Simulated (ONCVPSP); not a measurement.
# Zinc: generating and testing an ONCV potential

Task: generate the file, and judge it by its errors in other configurations, its logarithmic derivatives, its ghosts and its cutoff.

Program: ONCVPSP 4.0.1.1 (patched build). Reference atom: PBEsol, scalar-relativistic, spherical and spin-unpolarised. All values are calculated.

## Step 1: The atom and the settings

The settings as typed:

```json
{
 "element": "zinc (Zn, Z = 30)",
 "type": "optimised norm-conserving Vanderbilt (ONCV)",
 "frozen core": "[Ar]",
 "valence charge": "12",
 "reference configuration": "3d10 4s2",
 "partial waves": "4s: rc 2.25 bohr, ncon 4, nbas 8, qcut 2.7 1/bohr, 1 projector; p scattering state at 0.26 Ha: rc 1.95 bohr, ncon 4, nbas 9, qcut 4.1 1/bohr, 2 projectors, debl 1.8 Ha; 3d: rc 1.20 bohr, ncon 4, nbas 9, qcut 14.9 1/bohr, 2 projectors, debl 0.7 Ha",
 "local potential": "polynomial inside 1.00 bohr (lpopt 2, dvloc0 6 Ha)",
 "core correction": "polynomial model core, fcfact 0.25"
}
```

An earlier all-electron run gives the scale for the radii.

All-electron outer shells of the reference configuration (PBEsol, scalar-relativistic, ld1.x):

```csv
shell,level (eV),outermost node (bohr),outermost maximum (bohr)
3p,-83.26,0.25,0.59
3d,-10.17,–,0.56
4s,-6.00,0.85,2.09
4p,-1.07,0.92,3.04
```

## Step 2: Generation

File Zn.dat:

```
# ATOM AND REFERENCE CONFIGURATION
# atsym  z   nc   nv     iexc    psfile
  Zn 30.00    5    2  -116133      upf
#
#   n    l    f
    1    0    2.00
    2    0    2.00
    2    1    6.00
    3    0    2.00
    3    1    6.00
    3    2   10.00
    4    0    2.00
#
# PSEUDOPOTENTIAL AND OPTIMIZATION
# lmax
    2
#
#   l,   rc,      ep,       ncon, nbas, qcut
    0    2.25    0.00    4    8    2.70
    1    1.95    0.26    4    9    4.10
    2    1.20    0.00    4    9   14.90
#
# LOCAL POTENTIAL
# lloc, lpopt,  rc(5),   dvloc0
    4    2    1.00    6.00
#
# VANDERBILT-KLEINMAN-BYLANDER PROJECTORs
# l, nproj, debl
    0    1    2.70
    1    2    1.80
    2    2    0.70
#
# MODEL CORE CHARGE
# icmod, fcfact, rcfact
    1    0.25    0.00
#
# LOG DERIVATIVE ANALYSIS
# epsh1, epsh2, depsh
   -2.00    5.00    0.02
#
# OUTPUT GRID
# rlmax, drl
    6.00    0.01
#
# TEST CONFIGURATIONS
# ncnf
    4
# nvcnf
#   n    l    f
    2
    3    2   10.00
    4    0    1.00
#
    2
    3    2   10.00
    4    0    0.00
#
    2
    3    2    9.00
    4    0    0.00
#
    3
    3    2   10.00
    4    0    0.00
    4    1    2.00
#
```

Started as:

```sh
oncvpsp.x < Zn.dat > Zn.out
```

The output, Zn.out (without the consistency checks and plot data):

```text
ONCVPSP  (Optimized Norm-Conservinng Vanderbilt PSeudopotential)
scalar-relativistic version 4.0.1.1, modified

#   n    l    f        energy (Ha)
    1    0    2.00    -3.4975222E+02
    2    0    2.00    -4.2529183E+01
    2    1    6.00    -3.6876660E+01
    3    0    2.00    -4.7378355E+00
    3    1    6.00    -3.0596018E+00
    3    2   10.00    -3.7369768E-01
    4    0    2.00    -2.2043144E-01

Reference configufation results
  iterations    29
  all-electron total energy (Ha)   -1.79460084D+03

Begin loop to  construct optimized pseudo wave functions
and semi-local pseudopoentials for all angular momenta

Calculating optimized projector #   1

 for l=   0

    Fraction of norm inside rc  0.412065
    Optimizing pswf for qcut=   2.70 a_B^-1,  ecut=   3.63 Ha
    Residual kinetic energy error=  3.22D-03 Ha

    Energy error per electron        Cutoff
         Ha          eV             Ha
         0.01000     0.27211        2.41
         0.00100     0.02721        8.95
         0.00010     0.00272       31.49
         0.00001     0.00027       37.57

   Wellstate for l =  1  n =  5
     eigenvalue =   0.2600
     asymptotic potential =   0.7600
     half-point radius =  9.0052

   Wellstate for l =  1  n =  6
     eigenvalue =   2.0600
     asymptotic potential =   2.5600
     half-point radius =  4.3442

Calculating optimized projector #   1

 for l=   1

    Fraction of norm inside rc  0.086877
    Optimizing pswf for qcut=   4.10 a_B^-1,  ecut=   8.40 Ha
    Residual kinetic energy error=  3.50D-05 Ha

    Energy error per electron        Cutoff
         Ha          eV             Ha
         0.01000     0.27211        1.24
         0.00100     0.02721        4.52
         0.00010     0.00272        7.30
         0.00001     0.00027       13.50

Calculating optimized projector #   2

 for l=   1

    Fraction of norm inside rc  0.137318
    Optimizing pswf for qcut=   4.10 a_B^-1,  ecut=   8.40 Ha
    Residual kinetic energy error=  1.22D-03 Ha

    Energy error per electron        Cutoff
         Ha          eV             Ha
         0.01000     0.27211        5.64
         0.00100     0.02721       12.01
         0.00010     0.00272       83.54
         0.00001     0.00027       96.35

   Wellstate for l =  2  n =  4
     eigenvalue =   0.3263
     asymptotic potential =   0.8263
     half-point radius =  6.2449

Calculating optimized projector #   1

 for l=   2

    Fraction of norm inside rc  0.777932
    Optimizing pswf for qcut=  14.91 a_B^-1,  ecut= 111.14 Ha
    Residual kinetic energy error=  6.20D-07 Ha

    Energy error per electron        Cutoff
         Ha          eV             Ha
         0.01000     0.27211       67.14
         0.00100     0.02721       79.77
         0.00010     0.00272       90.19
         0.00001     0.00027       98.50

Calculating optimized projector #   2

 for l=   2

    Fraction of norm inside rc  0.033969
    Optimizing pswf for qcut=  14.91 a_B^-1,  ecut= 111.14 Ha
    Residual kinetic energy error=  1.20D-08 Ha

    Energy error per electron        Cutoff
         Ha          eV             Ha
         0.01000     0.27211       49.41
         0.00100     0.02721       66.02
         0.00010     0.00272       79.39
         0.00001     0.00027       90.39

Construct Vanderbilt / Kleinmman-Bylander projectors

B matrix Hermiticity error, ll=   1
   1   2    4.9263E-05

  Orthonormal projector coefficients  3.6952E+00  7.6292E-01

B matrix Hermiticity error, ll=   2
   1   2    5.4646E-05

  Orthonormal projector coefficients -2.3935E+01 -6.9851E+00

Model core correction analysis
  based on d2Exc/dn_idn_j

d2excae - all-electron derivatives

   -2.738975D-02   -5.048246D-03
   -5.462092D-03   -1.218858D-02

d2excps - pseudofunction derivatives with no core correction

   -4.413257D-02   -5.996981D-03
   -6.418404D-03   -1.201060D-02

rms 2nd derivative error    8.398933E-03

Polynomial model core charge

d2excps - pseudofunction derivatives with core correction

   -3.608124D-02   -5.312493D-03
   -5.726290D-03   -1.162120D-02

rms 2nd derivative error    4.359002E-03

Pseudoatom total energy  -61.962049

Diagnostic tests using Vanderbilt-Kleinman-Bylander pseudopotentials
  1 or more projectors used as specified by nproj input data

   l    rcore       rmatch      e in        delta e   norm test  slope test

   0   2.2535161   2.3219378  -0.2204314  -0.0000008   0.9999997   1.0000094

   1   1.9521318   2.0114027   0.2600000   0.0000035   1.0000781   1.0000781
   1   1.9521318   2.0114027   2.0600000   0.0000024   1.0001882   1.0001882

   2   1.2024657   1.2389752  -0.3736977  -0.0000055   1.0001609   1.0001748
   2   1.2024657   1.2389752   0.3263023  -0.0000029   1.0002693   1.0002693

 Testing for bound ghosts
   n   l    E NL Schr. Eq   E Basis Diag.   E Cutoff

   1   0       -0.220432       -0.217092     36.80

   2   1       -0.039559        0.011043    103.15

   3   2       -0.373703       -0.369298    306.64

 Testing for highly-localized positive-energy ghosts
       l    <radius>/rc     E Basis Diag.   E Cutoff

Test configuration 0

   n   l     f        eae           eps        diff
   1   0  2.0000 -349.75222059
   2   0  2.0000  -42.52918286
   2   1  6.0000  -36.87665973
   3   0  2.0000   -4.73783554
   3   1  6.0000   -3.05960177
   3   2 10.0000   -0.37369768   -0.37370323   -5.54D-06
   4   0  2.0000   -0.22043144   -0.22043223   -7.84D-07

    Total energies and differences
      AE_ref= -1.79460084D+03  AE_tst= -1.79460084D+03  dif=  0.00D+00
      PS_ref= -6.19620485D+01  PS_tst= -6.19620485D+01  dif= -8.74D-11
      PSP excitation error=  8.74D-11

Test configuration 1

   n   l     f        eae           eps        diff
   1   0  2.0000 -350.10909878
   2   0  2.0000  -42.87852933
   2   1  6.0000  -37.22663779
   3   0  2.0000   -5.09328912
   3   1  6.0000   -3.41559161
   3   2 10.0000   -0.72736627   -0.72666145    7.05D-04
   4   0  1.0000   -0.51395943   -0.51445144   -4.92D-04

    Total energies and differences
      AE_ref= -1.79460084D+03  AE_tst= -1.79423701D+03  dif=  3.64D-01
      PS_ref= -6.19620485D+01  PS_tst= -6.15980425D+01  dif=  3.64D-01
      PSP excitation error= -1.79D-04

Test configuration 2

   n   l     f        eae           eps        diff
   1   0  2.0000 -350.52298413
   2   0  2.0000  -43.28058947
   2   1  6.0000  -37.62968109
   3   0  2.0000   -5.50350710
   3   1  6.0000   -3.82627288
   3   2 10.0000   -1.13319042   -1.13516046   -1.97D-03

    Total energies and differences
      AE_ref= -1.79460084D+03  AE_tst= -1.79356270D+03  dif=  1.04D+00
      PS_ref= -6.19620485D+01  PS_tst= -6.09218993D+01  dif=  1.04D+00
      PSP excitation error= -2.01D-03

Test configuration 3

   n   l     f        eae           eps        diff
   1   0  2.0000 -351.31403572
   2   0  2.0000  -44.09095770
   2   1  6.0000  -38.43814232
   3   0  2.0000   -6.27376670
   3   1  6.0000   -4.58887715
   3   2  9.0000   -1.86279921   -1.87763377   -1.48D-02

    Total energies and differences
      AE_ref= -1.79460084D+03  AE_tst= -1.79207401D+03  dif=  2.53D+00
      PS_ref= -6.19620485D+01  PS_tst= -5.94255829D+01  dif=  2.54D+00
      PSP excitation error= -9.64D-03

Test configuration 4

   n   l     f        eae           eps        diff
   1   0  2.0000 -349.90340015
   2   0  2.0000  -42.67174547
   2   1  6.0000  -37.01972690
   3   0  2.0000   -4.88913130
   3   1  6.0000   -3.21129581
   3   2 10.0000   -0.52143973   -0.52541171   -3.97D-03
   4   1  2.0000   -0.10536056   -0.10539632   -3.58D-05

    Total energies and differences
      AE_ref= -1.79460084D+03  AE_tst= -1.79421115D+03  dif=  3.90D-01
      PS_ref= -6.19620485D+01  PS_tst= -6.15715756D+01  dif=  3.90D-01
      PSP excitation error= -7.83D-04
```

Wall time 6.2 s (1 thread of Neoverse-N1, shared host).

All-electron and pseudo partial waves u(r) = r·R(r), from the program's wave files:

```
r (bohr)    4s AE   4s PS
   0.113   0.1344  0.0303
   0.225   0.0900  0.0598
   0.338  -0.1339  0.0892
   0.450  -0.2632  0.1199
   0.563  -0.2673  0.1542
   0.675  -0.1880  0.1927
   0.788  -0.0680  0.2356
   0.900   0.0616  0.2801
   1.013   0.1868  0.3251
   1.125   0.2975  0.3689
   1.238   0.3926  0.4129
   1.350   0.4700  0.4576
   1.463   0.5322  0.5042
   1.575   0.5795  0.5501
   1.688   0.6146  0.5923
   1.800   0.6386  0.6258
   1.913   0.6535  0.6483
   2.025   0.6605  0.6593
   2.138   0.6610  0.6609
   2.250   0.6561  0.6561
   2.363   0.6467  0.6467
   2.475   0.6337  0.6337
   2.588   0.6178  0.6178
   2.700   0.5998  0.5998
   2.813   0.5798  0.5798
   2.925   0.5588  0.5588
```

Densities times 4π (e/bohr³); a dash where the program caps the true core:

```
r (bohr)  pseudo valence  true core  model core
   0.113            1.18          –       13.98
   0.338           32.12      110.9       13.42
   0.563           40.81      43.26       11.17
   0.788           16.72      15.87        7.36
   1.013           6.293      4.503       3.544
   1.238           2.859      1.189       1.173
   1.463           1.449     0.3103      0.3103
   1.688          0.8294    0.08166     0.08166
   1.913          0.5221    0.02184     0.02184
   2.138          0.3428   0.005935    0.005935
   2.363          0.2306   0.001639    0.001639
   2.588          0.1581  0.0004591   0.0004591
   2.813          0.1095  0.0001301   0.0001301
```

## Step 3: Transferability, from the output's test configurations

Excitation and ionisation energies from 3d10 4s2, with the error of the potential.

| valence configuration | charge | ΔE all-electron (eV) | error AE − PS (meV) |
| --- | --- | --- | --- |
| 3d10 4s1 | +1 | 9.900 | -4.9 |
| 3d10 4s0 | +2 | 28.249 | -55 |
| 3d9 4s0 | +3 | 68.758 | -262 |
| 3d10 4s0 4p2 | 0 | 10.604 | -21 |

## Step 4: Scattering by logarithmic derivatives

Taken from the files of the generation run. The phase is arctan(r·R′/R) of the radial function R, unwrapped, with energies in Ha. A pole is an energy at which the radial function vanishes at the test radius. The pseudo phase is shifted by a multiple of π to meet the all-electron one at the reference energy. Levels narrower than the energy grid can be missing from the poles. The last column is the largest difference on the grid between −0.5 and +0.5 Ha.

```tsv
channel	radius (bohr)	reference (Ha)	poles AE	poles PS	window around the reference with phases within 0.05 rad (Ha)	largest difference near zero (rad)
s	2.28	-0.22	0.93	0.73, 2.28	below 0.7	0.015
p	1.98	0.26	2.52	2.52	below 4.0	0.003
d	1.22	-0.37	0.58	0.58	the whole range	0.000
```

Phases (rad) along the scan:

```
E (Ha)    s AE    s PS    d AE    d PS
 -1.98   1.228   1.224   0.738   0.738
 -1.62   1.155   1.150   0.491   0.491
 -1.26   1.026   1.018   0.064   0.064
 -0.90   0.733   0.720  -0.520  -0.520
 -0.54  -0.067  -0.077  -0.993  -0.993
 -0.18  -0.967  -0.967  -1.274  -1.274
  0.18  -1.315  -1.323  -1.444  -1.444
  0.54  -1.470  -1.496  -1.561  -1.561
  0.90  -1.565  -1.645  -1.650  -1.650
  1.26  -1.640  -2.127  -1.725  -1.725
  1.62  -1.715  -4.436  -1.797  -1.796
  1.98  -1.813  -4.643  -1.869  -1.869
  2.34  -1.985  -4.723  -1.950  -1.950
  2.70  -2.428  -4.784  -2.047  -2.046
  3.06  -3.559  -4.848  -2.170  -2.168
  3.42  -4.204  -4.934  -2.335  -2.331
  3.78  -4.418  -5.090  -2.564  -2.557
  4.14  -4.519  -5.528  -2.874  -2.862
  4.50  -4.579  -6.780  -3.241  -3.223
  4.86  -4.620  -7.407  -3.586  -3.567
```

## Step 5: Plane-wave cutoff and ghosts

From the same output: the cutoffs (Ha) at which the residual kinetic energy of the hardest occupied pseudo-wave falls to 1 and 0.1 mHa per electron are 80 Ha and 90 Ha.

The program's own ghost test: no bound ghost flagged; no localised positive-energy state flagged.

Cutoff (Ha) at which the first wave of each channel reaches a given error (Ha per electron):

```
  error     s     p     d
1.0e-02   2.4   1.2  67.1
3.2e-03   3.7   1.8  74.1
1.0e-03   9.0   4.5  79.8
3.2e-04  25.9   6.1  85.6
1.0e-04  31.5   7.3  90.2
3.2e-05  34.3   8.9  94.4
1.0e-05  37.6  13.5  98.5
```

## Step 6: Outcome

```
                                                quantity                  value
  cutoffs for 1 and 0.1 mHa per electron, occupied waves        80 Ha and 90 Ha
                                            bound ghosts             none found
                                          GHOST(+) flags     none at low energy
                            largest test error (AE − PS)  -262 meV, for 3d9 4s0
largest phase difference near zero energy, channels read              0.015 rad
 rms error of d²Exc/dn², without and with the model core      8.40 and 4.36 mHa
```

**Reading.** The worst unpolarised test, 3d9 4s0, is off by 262 meV on 68.8 eV; by total energies transferability rates as poor. That test lies far up in energy; among those under 40 eV, nearer to bonding, the largest error is 55 meV. The potential is very hard: the looser tolerance needs 80 Ha. At the looser tolerance the 3d wave is the slowest; 4s needs 9 Ha. No bound ghost shows below the valence levels. Near zero energy the phases of the channels with partial waves agree within 0.015 rad. All of this concerns the isolated atom, not yet a solid.
